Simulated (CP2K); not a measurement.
# doublet [BHOF2]+ at 3 levels

Aim: a comparison of 3 runs (UHF/3-21G, AM1, PM6) of doublet [BHOF2]+. 

Program for the calculation: CP2K 2026.2.

4 further runs of the same task are left out: 4 set aside as unsound or not needed.

## Step 1: The system as given

The species is [BHOF2]+ (5 atoms), meant as a doublet with charge +1. SMILES of the parent species: `OB(F)F`. The coordinates come from a PBE0-D4/def2-TZVP relaxation. That shape belongs to the parent species and isn't relaxed for this state.

Bond lengths: O1–B2 1.345 Å, B2–F3 1.317 Å, B2–F4 1.327 Å, O1–H5 0.960 Å. Angles: O1–B2–F3 119.5°, O1–B2–F4 122.2°, F3–B2–F4 118.3°, B2–O1–H5 113.5°.

## Step 2: The energy at UHF/3-21G (run 1)

gas.inp reads:

```
&GLOBAL
 PROJECT gas
 RUN_TYPE ENERGY
 PRINT_LEVEL MEDIUM
&END GLOBAL

&FORCE_EVAL
 METHOD Quickstep
 &DFT
  BASIS_SET_FILE_NAME ./3_21g.basis
  POTENTIAL_FILE_NAME POTENTIAL
  CHARGE 1
  MULTIPLICITY 2
  UKS T
  # Quickstep
  &QS
   METHOD GAPW
   EPS_DEFAULT 1.0E-10
  &END QS
  # real-space grids
  &MGRID
   CUTOFF 280
   REL_CUTOFF 50
   NGRIDS 4
  &END MGRID
  # cluster boundary conditions
  &POISSON
   PERIODIC NONE
   POISSON_SOLVER MULTIPOLE
  &END POISSON
  &SCF
   SCF_GUESS ATOMIC
   EPS_SCF 1.0E-07
   MAX_SCF 80
   ADDED_MOS 3
   &DIAGONALIZATION
    ALGORITHM STANDARD
   &END DIAGONALIZATION
   &MIXING
    METHOD DIRECT_P_MIXING
    ALPHA 0.4
   &END MIXING
  &END SCF
  &XC
   &XC_FUNCTIONAL NONE
   &END XC_FUNCTIONAL
   # exact exchange
   &HF
    FRACTION 1
    &SCREENING
     EPS_SCHWARZ 1.0E-10
     SCREEN_ON_INITIAL_P F
    &END SCREENING
    &INTERACTION_POTENTIAL
     POTENTIAL_TYPE COULOMB
    &END INTERACTION_POTENTIAL
    &MEMORY
     MAX_MEMORY 1050
    &END MEMORY
   &END HF
  &END XC
  # extra output
  &PRINT
   &MOMENTS
    PERIODIC F
    REFERENCE COM
    MAX_MOMENT 1
   &END MOMENTS
   &MO ON
    ENERGIES T
    OCCUPATION_NUMBERS T
    NDIGITS 6
    &EACH
     QS_SCF 0
    &END EACH
    ADD_LAST NUMERIC
   &END MO
   &LOWDIN ON
   &END LOWDIN
   &HIRSHFELD OFF
   &END HIRSHFELD
  &END PRINT
 &END DFT
 &SUBSYS
  # vacuum box
  &CELL
   ABC [angstrom] 8.2 9.4 8.9
   PERIODIC NONE
  &END CELL
  &COORD
   O      0.038630     1.000750     0.174310
   B      0.105760    -0.342460     0.137210
   F      0.731030    -0.986880     1.100700
   F     -0.439530    -1.051930    -0.843330
   H     -0.435890     1.380520    -0.568880
  &END COORD
  &TOPOLOGY
   &CENTER_COORDINATES
   &END CENTER_COORDINATES
  &END TOPOLOGY
  &KIND O
   BASIS_SET 3-21G
   POTENTIAL ALL
   LEBEDEV_GRID 194
   RADIAL_GRID 100
  &END KIND
  &KIND B
   BASIS_SET 3-21G
   POTENTIAL ALL
   LEBEDEV_GRID 194
   RADIAL_GRID 100
  &END KIND
  &KIND F
   BASIS_SET 3-21G
   POTENTIAL ALL
   LEBEDEV_GRID 194
   RADIAL_GRID 100
  &END KIND
  &KIND H
   BASIS_SET 3-21G
   POTENTIAL ALL
   LEBEDEV_GRID 194
   RADIAL_GRID 100
  &END KIND
 &END SUBSYS
&END FORCE_EVAL
```

Run with:

```console
$ OMP_NUM_THREADS=1 cp2k.psmp gas.inp > gas.out
```

Log:

```text
CP2K| version string:                                       CP2K version 2026.2
[...]
 GLOBAL| Method name                                                        CP2K
[...]
 GLOBAL| Run type                                                         ENERGY
[...]
 DFT| Spin unrestricted (spin-polarized) Kohn-Sham calculation               UKS
 DFT| Multiplicity                                                             2
[...]
 DFT| Charge                                                                   1
[...]
 QS| Method:                                                                GAPW
[...]
 QS| Density cutoff [a.u.]:                                                140.0
[...]
 QS| Relative density cutoff [a.u.]:                                        25.0
[...]
                             - Atoms:                                          5
[...]
                             - Spherical basis functions:                     38
[...]
 Number of electrons:                                                         16
[...]
     1 P_Mix/Diag. 0.40E+00    0.5     0.58402643      -292.0269810282 -2.92E+02
[...]
    27 DIIS/Diag.  0.78E-06    0.2     0.00000006      -297.1200982189  5.12E-13
  *** SCF run converged in    27 steps ***
[...]
  Overlap energy of the core charge distribution:               0.00001552375915
  Self energy of the core charge distribution:               -299.69971136514124
  Core Hamiltonian energy:                                    -21.10344763581001
  Hartree energy:                                              76.26521731373909
  Exchange-correlation energy:                                  0.00000000000000
  Hartree-Fock Exchange energy:                               -32.32425076357475
[...]
  Ideal and single determinant S**2 :                    0.750000       0.754783
[...]
                     Mulliken Population Analysis
 #  Atom  Element  Kind  Atomic population (alpha,beta) Net charge  Spin moment
       1     O        1         4.625762     3.573089    -0.198852     1.052673
       2     B        2         1.859990     1.919666     1.220344    -0.059676
       3     F        3         4.660548     4.627078    -0.287626     0.033470
       4     F        3         4.664522     4.642793    -0.307315     0.021729
       5     H        4         0.189177     0.237374     0.573449    -0.048197
 # Total charge and spin       16.000000    15.000000     1.000000     1.000000
[...]
  Dipole moment [Debye]
    X= -0.1585868E+01 Y=  0.6171002E+01 Z= -0.1934490E+01  Total=      6.6587153
 ENERGY| Total FORCE_EVAL ( QS ) energy [hartree]           -297.120098218926671
[...]
```

Run time: 7.2 s. Hardware: 1 thread of Arm Neoverse V2, shared host; peak memory 0.42 GiB.

## Step 3: The energy at AM1 (run 2)

molecule.xyz reads:

```xyz
5

O      0.038630     1.000750     0.174310
B      0.105760    -0.342460     0.137210
F      0.731030    -0.986880     1.100700
F     -0.439530    -1.051930    -0.843330
H     -0.435890     1.380520    -0.568880
```

molecule.inp reads:

```
&FORCE_EVAL
  METHOD QS
  &DFT
    CHARGE 1
    MULTIPLICITY 2
    UNRESTRICTED_KOHN_SHAM T
    ! Quickstep
    &QS
      METHOD AM1
      EPS_DEFAULT 1.0E-10
      &SE
        &COULOMB
          CUTOFF [angstrom] 50
          RC_RANGE [angstrom] 0
        &END COULOMB
        &EXCHANGE
          CUTOFF [angstrom] 50
          RC_RANGE [angstrom] 0
        &END EXCHANGE
      &END SE
    &END QS
    &POISSON
      PERIODIC NONE
      POISSON_SOLVER ANALYTIC
    &END POISSON
    ! self-consistent field
    &SCF
      SCF_GUESS ATOMIC
      EPS_SCF 1.0E-06
      MAX_SCF 100
      ADDED_MOS 2
      &DIAGONALIZATION
        ALGORITHM STANDARD
      &END DIAGONALIZATION
      &MIXING
        METHOD DIRECT_P_MIXING
        ALPHA 0.4
      &END MIXING
    &END SCF
    &PRINT
      &MOMENTS
        PERIODIC F
        REFERENCE COM
        MAX_MOMENT 1
      &END MOMENTS
      &MO ON
        ENERGIES T
        OCCUPATION_NUMBERS T
        NDIGITS 6
        &EACH
          QS_SCF 0
        &END EACH
        ADD_LAST NUMERIC
      &END MO
      &HIRSHFELD OFF
      &END HIRSHFELD
    &END PRINT
  &END DFT
  ! structure
  &SUBSYS
    &CELL
      ABC [angstrom] 17.2 18.4 17.9
      PERIODIC NONE
    &END CELL
    &TOPOLOGY
      COORD_FILE_NAME molecule.xyz
      COORD_FILE_FORMAT XYZ
      &CENTER_COORDINATES
      &END CENTER_COORDINATES
    &END TOPOLOGY
  &END SUBSYS
&END FORCE_EVAL

&GLOBAL
  PROJECT molecule
  RUN_TYPE ENERGY
  PRINT_LEVEL MEDIUM
&END GLOBAL
```

Run with:

```console
$ OMP_NUM_THREADS=1 cp2k.psmp -i molecule.inp -o molecule.out
```

Log:

```text
CP2K| version string:                                       CP2K version 2026.2
[...]
 GLOBAL| Method name                                                        CP2K
[...]
 GLOBAL| Run type                                                         ENERGY
[...]
                             - Atoms:                                          5
[...]
                             - Spherical basis functions:                     17
[...]
 Number of electrons:                                                         12
[...]
     1 P_Mix/Diag. 0.40E+00    0.0     0.47899096       -45.2498739894 -4.52E+01
[...]
    19 DIIS/Diag.  0.19E-06    0.0     0.00000091       -50.2177496493 -4.56E-12
  *** SCF run converged in    19 steps ***
  Core-core repulsion energy [eV]:                           1460.82839662900324
  Core Hamiltonian energy [eV]:                             -2232.77652332270645
  Two-electron integral energy [eV]:                        -1189.09267085257966
  Electronic energy [eV]:                                   -2827.32285874899662
  Total energy [eV]:                                        -1366.49446211999316
  Atomic reference energy [eV]:                              1368.15926106725783
  Heat of formation [kcal/mol]:                                38.39117879561635
[...]
 SE_DIPOLE| Moment [Debye]          1.14809662      -4.99143987       1.34881049
 SE_DIPOLE| Derivative [a.u.]       0.00000000       0.00000000       0.00000000
 ENERGY| Total FORCE_EVAL ( QS ) energy [hartree]            -50.217749649316374
[...]
```

It took 0.22 s on 1 thread of Arm Neoverse V2, shared host.

## Step 4: A single-point energy at PM6 (run 3)

molecule.xyz is that of step 3.

mol.inp reads:

```
&GLOBAL
  PROJECT_NAME mol
  RUN_TYPE ENERGY
  PRINT_LEVEL MEDIUM
&END GLOBAL

&FORCE_EVAL
  METHOD Quickstep
  &DFT
    CHARGE 1
    MULTIPLICITY 2
    UNRESTRICTED_KOHN_SHAM T
    &QS
      METHOD PM6
      EPS_DEFAULT 1.0E-10
      &SE
        &COULOMB
          CUTOFF [angstrom] 50
          RC_RANGE [angstrom] 0
        &END COULOMB
        &EXCHANGE
          CUTOFF [angstrom] 50
          RC_RANGE [angstrom] 0
        &END EXCHANGE
      &END SE
    &END QS
    ! cluster boundary conditions
    &POISSON
      PERIODIC NONE
      POISSON_SOLVER ANALYTIC
    &END POISSON
    &SCF
      SCF_GUESS ATOMIC
      EPS_SCF 1.0E-06
      MAX_SCF 80
      ADDED_MOS 8
      &DIAGONALIZATION
        ALGORITHM STANDARD
      &END DIAGONALIZATION
      &MIXING
        METHOD DIRECT_P_MIXING
        ALPHA 0.4
      &END MIXING
    &END SCF
    ! extra output
    &PRINT
      &MOMENTS
        PERIODIC F
        REFERENCE COM
        MAX_MOMENT 1
      &END MOMENTS
      &MO ON
        ENERGIES T
        OCCUPATION_NUMBERS T
        NDIGITS 6
        &EACH
          QS_SCF 0
        &END EACH
        ADD_LAST NUMERIC
      &END MO
      &HIRSHFELD OFF
      &END HIRSHFELD
    &END PRINT
  &END DFT
  &SUBSYS
    &CELL
      ABC [angstrom] 13.2 14.4 13.9
      PERIODIC NONE
    &END CELL
    &TOPOLOGY
      COORD_FILE_NAME molecule.xyz
      COORD_FILE_FORMAT XYZ
      &CENTER_COORDINATES
      &END CENTER_COORDINATES
    &END TOPOLOGY
  &END SUBSYS
&END FORCE_EVAL
```

Run with:

```console
$ OMP_NUM_THREADS=1 cp2k.psmp -i mol.inp > mol.out 2>&1
```

Log:

```text
CP2K| version string:                                       CP2K version 2026.2
[...]
 GLOBAL| Method name                                                        CP2K
[...]
 GLOBAL| Run type                                                         ENERGY
[...]
 *** WARNING in qs_environment.F:2191 :: More ADDED_MOs requested for beta ***
 *** spin than available.                                                  ***
 *** WARNING in qs_environment.F:2210 :: More added MOs requested than     ***
 *** available. The full set of unoccupied MOs will be used. Use           ***
 *** 'ADDED_MOS -1' to always use all available MOs and to get rid of this ***
[...]
                             - Atoms:                                          5
[...]
                             - Spherical basis functions:                     17
[...]
 Number of electrons:                                                         12
[...]
     1 P_Mix/Diag. 0.40E+00    0.0     0.48696892       -43.4704628973 -4.35E+01
[...]
    17 DIIS/Diag.  0.20E-06    0.0     0.00000054       -47.5768444402 -6.48E-11
  *** SCF run converged in    17 steps ***
  Core-core repulsion energy [eV]:                           1346.78694937390969
  Core Hamiltonian energy [eV]:                             -2140.51374271435088
  Two-electron integral energy [eV]:                        -1001.80996681286069
  Electronic energy [eV]:                                   -2641.41872612078123
  Total energy [eV]:                                        -1294.63177674687131
  Atomic reference energy [eV]:                              1296.59091106725759
  Heat of formation [kcal/mol]:                                45.17871428388439
[...]
 SE_DIPOLE| Moment [Debye]          1.07251270      -5.84495931       1.12958219
 SE_DIPOLE| Derivative [a.u.]       0.00000000       0.00000000       0.00000000
 ENERGY| Total FORCE_EVAL ( QS ) energy [hartree]            -47.576844440233913
[...]
```

It took 0.22 s on 1 thread of Arm Neoverse V2, shared host.

## Step 5: The series

| run | level | scheme | SCF convergence threshold | energy (Eh) | HOMO energy (eV) | LUMO energy (eV) | wall time |
| --- | --- | --- | --- | --- | --- | --- | --- |
| 1 | UHF/3-21G | GAPW | 1e-07 | -297.120098 | -23.98 | -10.73 | 7.2 s |
| 2 | AM1 | – | 1e-06 | -50.217750 | -21.00 | -12.48 | 0.22 s |
| 3 | PM6 | – | 1e-06 | -47.576844 | -20.87 | -12.70 | 0.22 s |

## Step 6: What came out

```
                                 quantity          value
                      run 3: total energy   -47.57684 Eh
run 3: HOMO energy (highest over α and β)      -20.87 eV
 run 3: LUMO energy (lowest over α and β)      -12.70 eV
                 run 3: heat of formation  45.2 kcal/mol
```

Force-field and semi-empirical energies have zeros of their own, so their totals don't compare. All runs together took 7.7 s, the longest 7.2 s.
